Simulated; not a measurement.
# C4H12O3Si: molecular dynamics

Aim: follow the molecule's vibrations and see whether its bonds hold. The start is relaxed first. Runs: 144 steps of 0.5 fs at constant energy, with velocities drawn for 100 K; 150 steps of 0.25 fs at constant energy, with velocities drawn for 400 K. SMILES of the start: CO[Si](C)(OC)OC.

Program: an electronic-structure code. Level of theory: RHF/6-31G. These are calculated values, not measurements.

### 1 The structure to begin with

Bond lengths (14 of 19 bonds, heavy atoms first): Si1–C2 1.870 Å, Si1–O6 1.680 Å, O6–C7 1.420 Å, Si1–O11 1.679 Å, O11–C12 1.420 Å, Si1–O16 1.679 Å, O16–C17 1.420 Å, C2–H3 1.110 Å, C2–H4 1.110 Å, C2–H5 1.110 Å, C7–H8 1.110 Å, C7–H9 1.110 Å, C7–H10 1.110 Å, C12–H13 1.110 Å. Angles (14 of 33 angles, heavy atoms first): C2–Si1–O6 109.4°, C2–Si1–O11 109.5°, C2–Si1–O16 109.5°, O6–Si1–O11 109.5°, O6–Si1–O16 109.5°, O11–Si1–O16 109.5°, Si1–O6–C7 125.0°, Si1–O11–C12 125.0°, Si1–O16–C17 125.0°, Si1–C2–H3 109.5°, Si1–C2–H4 109.5°, Si1–C2–H5 109.5°, O6–C7–H8 109.5°, O6–C7–H9 109.5°.

Its coordinates follow in the input file.

### 2 Relaxing the start

Contents of input.yaml:

```yaml
crystal:
  periodic: [false, false, false]
  atoms:
    - { symbol: Si, position_ang: [0.0, 0.0, 0.0] }
    - { symbol: C, position_ang: [0.0, 0.0, 1.87] }
    - { symbol: H, position_ang: [-0.9996, -0.3092, 2.2405] }
    - { symbol: H, position_ang: [0.7676, -0.7111, 2.2405] }
    - { symbol: H, position_ang: [0.232, 1.0203, 2.2405] }
    - { symbol: O, position_ang: [1.5842, 0.0, -0.5594] }
    - { symbol: C, position_ang: [2.3503, -1.1632, -0.836] }
    - { symbol: H, position_ang: [1.7187, -1.9052, -1.3675] }
    - { symbol: H, position_ang: [3.2179, -0.8926, -1.4733] }
    - { symbol: H, position_ang: [2.7141, -1.6023, 0.1163] }
    - { symbol: O, position_ang: [-0.7913, 1.3709, -0.5594] }
    - { symbol: C, position_ang: [-2.1512, 1.4177, -0.9653] }
    - { symbol: H, position_ang: [-2.7687, 0.8215, -0.2614] }
    - { symbol: H, position_ang: [-2.5023, 2.4707, -0.9639] }
    - { symbol: H, position_ang: [-2.2473, 0.9975, -1.9882] }
    - { symbol: O, position_ang: [-0.7913, -1.3709, -0.5594] }
    - { symbol: C, position_ang: [-1.5365, -2.2685, 0.2501] }
    - { symbol: H, position_ang: [-1.2251, -2.1576, 1.3097] }
    - { symbol: H, position_ang: [-2.6187, -2.04, 0.1571] }
    - { symbol: H, position_ang: [-1.349, -3.3106, -0.083] }
basis:
  gaussian: { orbitals: "6-31G" }
hamiltonian:
  xc: hf
relax:
  f_tol: 0.02
  max_steps: 40
```

The run is started by

```bash
$ dft run input.yaml --threads 2 --pin off --max-ram 3072MiB --backend cpu --events-out ev --progress --plain --runs-dir out
```

The log of the run, cut to the lines that bear on the results:

```text
Warning: RAYON_NUM_THREADS=2 ignored (pool sized by the plan → 2); use --threads N
[...]
Functional definition: HF
[...]
1395 factors; integrals over basis functions are off by at most 1.6e-4 eV
[...]
mean field -18281.73971461 eV, -671.8415427036 hartree, gradient 3.1e-5 eV, S^2 0.000000; 0 other end points of the search recorded, 0 dependent functions left out
[...]
reference -18281.73971461 eV, -671.8415427036 hartree; 37, 37 occupied and 63, 63 virtual orbitals, 1395 factors
relax step   1: F+E_penalty+E_count = -18281.73971461 eV  Δ(F+E_penalty+E_count) = +0.000e0 eV  max|allowed force component| = 1.138e0 eV/Å  Δτ_max = 0.0000 Å  (34 SCF iters, accepted)
[...]
relax step   5: F+E_penalty+E_count = -18282.29770134 eV  Δ(F+E_penalty+E_count) = -4.914e-2 eV  max|allowed force component| = 2.624e-1 eV/Å  Δτ_max = 0.1999 Å  (34 SCF iters, accepted)
[...]
relax step   9: F+E_penalty+E_count = -18282.41609295 eV  Δ(F+E_penalty+E_count) = -2.169e-2 eV  max|allowed force component| = 5.276e-1 eV/Å  Δτ_max = 0.2000 Å  (34 SCF iters, accepted)
[...]
relax step  13: F+E_penalty+E_count = -18282.47485236 eV  Δ(F+E_penalty+E_count) = -7.342e-3 eV  max|allowed force component| = 8.261e-2 eV/Å  Δτ_max = 0.1000 Å  (35 SCF iters, accepted)
[...]
relax step  17: F+E_penalty+E_count = -18282.46987194 eV  Δ(F+E_penalty+E_count) = +1.105e-2 eV  max|allowed force component| = 4.980e-1 eV/Å  Δτ_max = 0.1954 Å  (35 SCF iters, rejected (line search))
relax step  18: F+E_penalty+E_count = -18282.47945532 eV  Δ(F+E_penalty+E_count) = +1.463e-3 eV  max|allowed force component| = 1.247e-1 eV/Å  Δτ_max = 0.0977 Å  (35 SCF iters, rejected (line search))
relax step  19: F+E_penalty+E_count = -18282.48261233 eV  Δ(F+E_penalty+E_count) = -1.694e-3 eV  max|allowed force component| = 1.890e-2 eV/Å  Δτ_max = 0.0478 Å  (35 SCF iters, accepted)
```

### 3 The log goes on: start relaxed

Output, continued:

```text
relax step  20: F+E_penalty+E_count = -18282.48253605 eV  Δ(F+E_penalty+E_count) = +7.629e-5 eV  max|allowed force component| = 1.601e-1 eV/Å  Δτ_max = 0.0976 Å  (35 SCF iters, rejected (line search))
relax step  21: F+E_penalty+E_count = -18282.48380295 eV  Δ(F+E_penalty+E_count) = -1.191e-3 eV  max|allowed force component| = 1.962e-2 eV/Å  Δτ_max = 0.0479 Å  (35 SCF iters, accepted)
relax step  22: F+E_penalty+E_count = -18282.48470638 eV  Δ(F+E_penalty+E_count) = -9.034e-4 eV  max|allowed force component| = 3.318e-2 eV/Å  Δτ_max = 0.0487 Å  (35 SCF iters, accepted)
relax step  23: F+E_penalty+E_count = -18282.48519200 eV  Δ(F+E_penalty+E_count) = -4.856e-4 eV  max|allowed force component| = 1.101e-1 eV/Å  Δτ_max = 0.0735 Å  (35 SCF iters, accepted)
relax step  24: F+E_penalty+E_count = -18282.48610207 eV  Δ(F+E_penalty+E_count) = -9.101e-4 eV  max|allowed force component| = 5.793e-2 eV/Å  Δτ_max = 0.0143 Å  (35 SCF iters, accepted)
relax step  25: F+E_penalty+E_count = -18282.48699331 eV  Δ(F+E_penalty+E_count) = -8.912e-4 eV  max|allowed force component| = 5.132e-3 eV/Å  Δτ_max = 0.0368 Å  (36 SCF iters, accepted)
[...]
relax step  26: F+E_penalty+E_count = -18282.48739606 eV  Δ(F+E_penalty+E_count) = -4.027e-4 eV  max|allowed force component| = 1.260e-1 eV/Å  Δτ_max = 0.1052 Å  (35 SCF iters, accepted)
these checks for a lower state are left out or cut short: starts, cluster_reference, orbital_swaps, neighbouring_geometries, increment
1395 factors; integrals over basis functions are off by at most 1.5e-4 eV
mean field -18282.48837126 eV, -671.8690553281 hartree, gradient 1.0e-5 eV, S^2 0.000000; 0 other end points of the search recorded, 0 dependent functions left out
the calculation of the forces begins
reference -18282.48837126 eV, -671.8690553281 hartree; 37, 37 occupied and 63, 63 virtual orbitals, 1395 factors
relax step  27: F+E_penalty+E_count = -18282.48837126 eV  Δ(F+E_penalty+E_count) = -9.752e-4 eV  max|allowed force component| = 3.970e-2 eV/Å  Δτ_max = 0.0085 Å  (36 SCF iters, accepted)
these checks for a lower state are left out or cut short: starts, cluster_reference, orbital_swaps, neighbouring_geometries, increment
1395 factors; integrals over basis functions are off by at most 1.5e-4 eV
mean field -18282.48883055 eV, -671.8690722066 hartree, gradient 9.9e-6 eV, S^2 0.000000; 0 other end points of the search recorded, 0 dependent functions left out
the calculation of the forces begins
reference -18282.48883055 eV, -671.8690722066 hartree; 37, 37 occupied and 63, 63 virtual orbitals, 1395 factors
relax step  28: F+E_penalty+E_count = -18282.48883055 eV  Δ(F+E_penalty+E_count) = -4.593e-4 eV  max|allowed force component| = 2.948e-2 eV/Å  Δτ_max = 0.0422 Å  (35 SCF iters, accepted)
these checks for a lower state are left out or cut short: starts, cluster_reference, orbital_swaps, neighbouring_geometries, increment
1395 factors; integrals over basis functions are off by at most 1.5e-4 eV
mean field evaluation 256: about -18282.0515 eV, gradient 3.0e-2 eV
mean field -18282.48905136 eV, -671.8690803214 hartree, gradient 9.9e-6 eV, S^2 0.000000; 0 other end points of the search recorded, 0 dependent functions left out
the calculation of the forces begins
reference -18282.48905136 eV, -671.8690803214 hartree; 37, 37 occupied and 63, 63 virtual orbitals, 1395 factors
relax step  29: F+E_penalty+E_count = -18282.48905136 eV  Δ(F+E_penalty+E_count) = -2.208e-4 eV  max|allowed force component| = 8.827e-2 eV/Å  Δτ_max = 0.0746 Å  (35 SCF iters, accepted)
these checks for a lower state are left out or cut short: starts, cluster_reference, orbital_swaps, neighbouring_geometries, increment
1395 factors; integrals over basis functions are off by at most 1.5e-4 eV
mean field -18282.48948037 eV, -671.8690960871 hartree, gradient 1.0e-5 eV, S^2 0.000000; 0 other end points of the search recorded, 0 dependent functions left out
the calculation of the forces begins
reference -18282.48948037 eV, -671.8690960871 hartree; 37, 37 occupied and 63, 63 virtual orbitals, 1395 factors
relax step  30: F+E_penalty+E_count = -18282.48948037 eV  Δ(F+E_penalty+E_count) = -4.290e-4 eV  max|allowed force component| = 3.432e-2 eV/Å  Δτ_max = 0.0055 Å  (37 SCF iters, accepted)
these checks for a lower state are left out or cut short: starts, cluster_reference, orbital_swaps, neighbouring_geometries, increment
1395 factors; integrals over basis functions are off by at most 1.5e-4 eV
mean field -18282.48977184 eV, -671.8691067985 hartree, gradient 1.0e-5 eV, S^2 0.000000; 0 other end points of the search recorded, 0 dependent functions left out
the calculation of the forces begins
reference -18282.48977184 eV, -671.8691067985 hartree; 37, 37 occupied and 63, 63 virtual orbitals, 1395 factors
relax step  31: F+E_penalty+E_count = -18282.48977184 eV  Δ(F+E_penalty+E_count) = -2.915e-4 eV  max|allowed force component| = 1.408e-2 eV/Å  Δτ_max = 0.0285 Å  (36 SCF iters, accepted)
1395 factors; integrals over basis functions are off by at most 1.5e-4 eV
mean field evaluation 288: about -18282.4898 eV, gradient 1.7e-4 eV
mean field -18282.48977184 eV, -671.8691067985 hartree, gradient 1.0e-5 eV, S^2 0.000000; 1 other end points of the search recorded, 0 dependent functions left out
the calculation of the forces begins
reference -18282.48977184 eV, -671.8691067985 hartree; 37, 37 occupied and 63, 63 virtual orbitals, 1395 factors
Total energy: -18282.48977184 eV, -671.8691067985 hartree
Atom 0 at    -0.124293    -0.252594     0.561814 Å, force    -0.003893     0.004369    -0.003480 eV/Å
Atom 1 at     0.171320     0.172886     2.361147 Å, force     0.000406     0.000790    -0.001097 eV/Å
Atom 2 at    -0.752636     0.115992     2.923615 Å, force    -0.000596     0.000164     0.000623 eV/Å
Atom 3 at     0.889654    -0.507100     2.801691 Å, force    -0.000153     0.000343    -0.000346 eV/Å
Atom 4 at     0.555978     1.181444     2.444388 Å, force    -0.000110    -0.000220    -0.000389 eV/Å
Atom 5 at     1.272414    -0.090624    -0.343199 Å, force     0.006579    -0.005084     0.014076 eV/Å
Atom 6 at     2.002576    -0.863653    -1.286111 Å, force     0.003354    -0.005374    -0.011489 eV/Å
Atom 7 at     1.536624    -1.827499    -1.440744 Å, force     0.005369     0.010389     0.001770 eV/Å
Atom 8 at     2.043818    -0.325248    -2.222508 Å, force    -0.000728    -0.008040     0.005920 eV/Å
Atom 9 at     3.006845    -1.005045    -0.913850 Å, force    -0.010874     0.004495    -0.004183 eV/Å
Atom 10 at    -1.310862     0.778576    -0.029278 Å, force     0.006221    -0.003769    -0.004263 eV/Å
Atom 11 at    -1.643531     1.335923    -1.293132 Å, force    -0.003567     0.000608     0.001207 eV/Å
Atom 12 at    -2.135325     0.598442    -1.915043 Å, force     0.000765     0.001297     0.000009 eV/Å
Atom 13 at    -2.316127     2.161366    -1.121823 Å, force     0.000255    -0.000615     0.000116 eV/Å
Atom 14 at    -0.756543     1.693647    -1.799926 Å, force    -0.001929    -0.000561     0.001925 eV/Å
Atom 15 at    -0.618466    -1.846479     0.338670 Å, force    -0.002017     0.001384     0.000621 eV/Å
Atom 16 at    -1.825097    -2.588481     0.421455 Å, force     0.001410     0.000187    -0.000746 eV/Å
Atom 17 at    -2.083764    -2.775914     1.455984 Å, force     0.000090    -0.000137    -0.000009 eV/Å
Atom 18 at    -2.639332    -2.057467    -0.055318 Å, force    -0.000373     0.000005    -0.000105 eV/Å
Atom 19 at    -1.669454    -3.530771    -0.079930 Å, force    -0.000208    -0.000230    -0.000159 eV/Å
Dipole moment:    -0.187682    -0.212284    -0.219645 e Å
```

It took 3.5 min on 2 threads of AMD EPYC, shared host; peak memory 0.28 GiB.

Relaxation path, one in 2:

```
step  energy from step 1 (eV)  largest force component (eV/Å)
   1                   0.0000                          1.1382
   3                  -0.4391                          0.4399
   5                  -0.5580                          0.2624
   7                  -0.6040                          0.5299
   9                  -0.6764                          0.5276
 11x                  -0.7127                          0.5635
  13                  -0.7351                          0.0826
  15                  -0.7397                          0.0813
 17x                  -0.7302                          0.4980
  19                  -0.7429                          0.0189
  21                  -0.7441                          0.0196
  23                  -0.7455                          0.1101
  25                  -0.7473                          0.0051
  27                  -0.7487                          0.0397
  29                  -0.7493                          0.0883
  31                  -0.7501                          0.0141
```

Step 1 is the start. 4 steps were tried and not accepted (11, 17, 18, 20; marked x where the table lists them).

After: Bond lengths (14 of 19 bonds, heavy atoms first): Si1–C2 1.872 Å, Si1–O6 1.672 Å, O6–C7 1.421 Å, Si1–O11 1.679 Å, O11–C12 1.421 Å, Si1–O16 1.684 Å, O16–C17 1.419 Å, C2–H3 1.083 Å, C2–H4 1.083 Å, C2–H5 1.083 Å, C7–H8 1.082 Å, C7–H9 1.081 Å, C7–H10 1.080 Å, C12–H13 1.083 Å. Angles (14 of 33 angles, heavy atoms first): C2–Si1–O6 111.5°, C2–Si1–O11 108.1°, C2–Si1–O16 112.9°, O6–Si1–O11 109.9°, O6–Si1–O16 105.4°, O11–Si1–O16 109.1°, Si1–O6–C7 137.4°, Si1–O11–C12 136.0°, Si1–O16–C17 137.5°, Si1–C2–H3 110.6°, Si1–C2–H4 110.7°, Si1–C2–H5 110.0°, O6–C7–H8 111.0°, O6–C7–H9 108.9°.

### 4 Run 1

144 steps of 0.5 fs at constant energy, with velocities drawn for 100 K, from the relaxed start.

Contents of input.yaml:

```yaml
crystal:
  periodic: [false, false, false]
  atoms:
    - { symbol: Si, position_ang: [-0.124293, -0.252594, 0.561814] }
    - { symbol: C, position_ang: [0.17132, 0.172886, 2.361147] }
    - { symbol: H, position_ang: [-0.752636, 0.115992, 2.923615] }
    - { symbol: H, position_ang: [0.889654, -0.5071, 2.801691] }
    - { symbol: H, position_ang: [0.555978, 1.181444, 2.444388] }
    - { symbol: O, position_ang: [1.272414, -0.090624, -0.343199] }
    - { symbol: C, position_ang: [2.002576, -0.863653, -1.286111] }
    - { symbol: H, position_ang: [1.536624, -1.827499, -1.440744] }
    - { symbol: H, position_ang: [2.043818, -0.325248, -2.222508] }
    - { symbol: H, position_ang: [3.006845, -1.005045, -0.91385] }
    - { symbol: O, position_ang: [-1.310862, 0.778576, -0.029278] }
    - { symbol: C, position_ang: [-1.643531, 1.335923, -1.293132] }
    - { symbol: H, position_ang: [-2.135325, 0.598442, -1.915043] }
    - { symbol: H, position_ang: [-2.316127, 2.161366, -1.121823] }
    - { symbol: H, position_ang: [-0.756543, 1.693647, -1.799926] }
    - { symbol: O, position_ang: [-0.618466, -1.846479, 0.33867] }
    - { symbol: C, position_ang: [-1.825097, -2.588481, 0.421455] }
    - { symbol: H, position_ang: [-2.083764, -2.775914, 1.455984] }
    - { symbol: H, position_ang: [-2.639332, -2.057467, -0.055318] }
    - { symbol: H, position_ang: [-1.669454, -3.530771, -0.07993] }
basis:
  gaussian: { orbitals: "6-31G" }
hamiltonian:
  xc: hf
md:
  timestep: 0.5
  n_steps: 144
  ensemble: nve
  temperature: 100.0
  initial_velocities: maxwell_boltzmann
  seed: 38900
```

The run is started by

```bash
$ dft run input.yaml --threads 2 --pin off --max-ram 3072MiB --backend cpu --events-out ev --progress --plain --runs-dir out
```

The log of the run, cut to the lines that bear on the results:

```text
Warning: RAYON_NUM_THREADS=2 ignored (pool sized by the plan → 2); use --threads N
[...]
[... 1 set-up line as earlier in the session ...]
[...]
1395 factors; integrals over basis functions are off by at most 1.5e-4 eV
[...]
mean field -18282.48977380 eV, -671.8691068704 hartree, gradient 3.9e-5 eV, S^2 0.000000; 0 other end points of the search recorded, 0 dependent functions left out
[...]
reference -18282.48977380 eV, -671.8691068704 hartree; 37, 37 occupied and 63, 63 virtual orbitals, 1395 factors
md step     0: t =     0.00 fs  T =   100.0 K  F+E_penalty+E_count = -18282.48977380 eV  E_kin = 0.232668 eV  conserved = -18282.25710580 eV  (35 SCF iters)
[...]
md step    17: t =     8.50 fs  T =    51.9 K  F+E_penalty+E_count = -18282.37661693 eV  E_kin = 0.120711 eV  conserved = -18282.25590551 eV  (36 SCF iters)
[...]
md step    34: t =    17.00 fs  T =    34.8 K  F+E_penalty+E_count = -18282.33661418 eV  E_kin = 0.080877 eV  conserved = -18282.25573674 eV  (37 SCF iters)
[...]
md step    51: t =    25.50 fs  T =    56.5 K  F+E_penalty+E_count = -18282.38823534 eV  E_kin = 0.131412 eV  conserved = -18282.25682361 eV  (60 SCF iters)
[...]
md step    68: t =    34.00 fs  T =    31.9 K  F+E_penalty+E_count = -18282.33014221 eV  E_kin = 0.074282 eV  conserved = -18282.25585977 eV  (37 SCF iters)
md step    69: t =    34.50 fs  T =    39.7 K  F+E_penalty+E_count = -18282.34853341 eV  E_kin = 0.092273 eV  conserved = -18282.25626088 eV  (38 SCF iters)
```

### 5 More of the same log: dynamics from the start

The log, continued, cut to the lines that bear on the results:

```text
md step    70: t =    35.00 fs  T =    47.1 K  F+E_penalty+E_count = -18282.36625805 eV  E_kin = 0.109662 eV  conserved = -18282.25659620 eV  (36 SCF iters)
[...]
md step    88: t =    44.00 fs  T =    47.0 K  F+E_penalty+E_count = -18282.36510206 eV  E_kin = 0.109281 eV  conserved = -18282.25582141 eV  (37 SCF iters)
[...]
md step   106: t =    53.00 fs  T =    50.3 K  F+E_penalty+E_count = -18282.37264810 eV  E_kin = 0.116922 eV  conserved = -18282.25572636 eV  (37 SCF iters)
[...]
md step   124: t =    62.00 fs  T =    48.2 K  F+E_penalty+E_count = -18282.36835279 eV  E_kin = 0.112032 eV  conserved = -18282.25632073 eV  (36 SCF iters)
[...]
md step   142: t =    71.00 fs  T =    47.5 K  F+E_penalty+E_count = -18282.36710326 eV  E_kin = 0.110405 eV  conserved = -18282.25669859 eV  (36 SCF iters)
[...]
Atom 10 at    -1.252456     0.762694    -0.079571 Å, force    -0.163932    -0.617506     0.495489 eV/Å
Atom 11 at    -1.789221     1.348303    -1.244269 Å, force     0.416400    -0.042638    -0.241494 eV/Å
Atom 12 at    -2.557146     0.732335    -1.685188 Å, force    -0.163557    -0.181865     0.119893 eV/Å
Atom 13 at    -2.213412     2.292296    -0.953919 Å, force    -0.032451     0.190806    -0.142452 eV/Å
Atom 14 at    -1.013949     1.488019    -1.992878 Å, force    -0.068921     0.171860     0.129168 eV/Å
Atom 15 at    -0.599208    -1.910077     0.353142 Å, force    -0.273189     0.607097     0.386414 eV/Å
Atom 16 at    -1.890744    -2.533894     0.360370 Å, force     0.456515    -0.519376    -0.673206 eV/Å
Atom 17 at    -2.121816    -2.982349     1.322911 Å, force     0.212369     0.206061    -0.138880 eV/Å
Atom 18 at    -2.659106    -1.831008     0.082982 Å, force    -0.154637     0.124927     0.080930 eV/Å
Atom 19 at    -1.840339    -3.311558    -0.403108 Å, force    -0.204414     0.157369     0.402309 eV/Å
Dipole moment:    -0.288402    -0.188437    -0.221320 e Å
```

It took 17 min on 2 threads of AMD EPYC, shared host; peak memory 0.27 GiB.

### 6 What the atoms did

One step in 8; energies are changes from step 0:

```
time (fs)  T (K)  potential energy change (meV/atom)  total energy change (meV/atom)
      0.0    100                                 0.0                            0.00
      4.0     61                                 4.5                            0.04
      8.0     44                                 6.6                            0.08
     12.0     55                                 5.4                            0.06
     16.0     50                                 5.9                            0.03
     20.0     57                                 5.1                            0.01
     24.0     42                                 6.8                            0.05
     28.0     39                                 7.2                            0.07
     32.0     37                                 7.3                            0.06
     36.0     54                                 5.4                            0.02
     40.0     80                                 2.3                            0.01
     44.0     47                                 6.2                            0.06
     48.0     47                                 6.2                            0.07
     52.0     66                                 4.0                            0.04
     56.0     50                                 5.9                            0.02
     60.0     49                                 5.9                            0.03
     64.0     38                                 7.2                            0.06
     68.0     36                                 7.6                            0.07
     72.0     38                                 7.3                            0.04
```

time (fs), T (K) and a bar:
```
      0.0        100 ##############################
      3.0         58 ##########
      6.5         47 #####
      9.5         71 ################
     12.5         48 ######
     15.5         56 #########
     19.0         44 ###
     22.0         39 #
     25.0         55 #########
     28.0         39 #
     31.5         47 #####
     34.5         40 #
     37.5         49 ######
     40.5         83 ######################
     44.0         47 #####
     47.0         50 ######
     50.0         74 ##################
     53.0         50 ######
     56.5         45 ####
     59.5         42 ###
     62.5         42 ###
     65.5         52 #######
     69.0         37 
     72.0         38 #
```

[end of part 1 of 2]
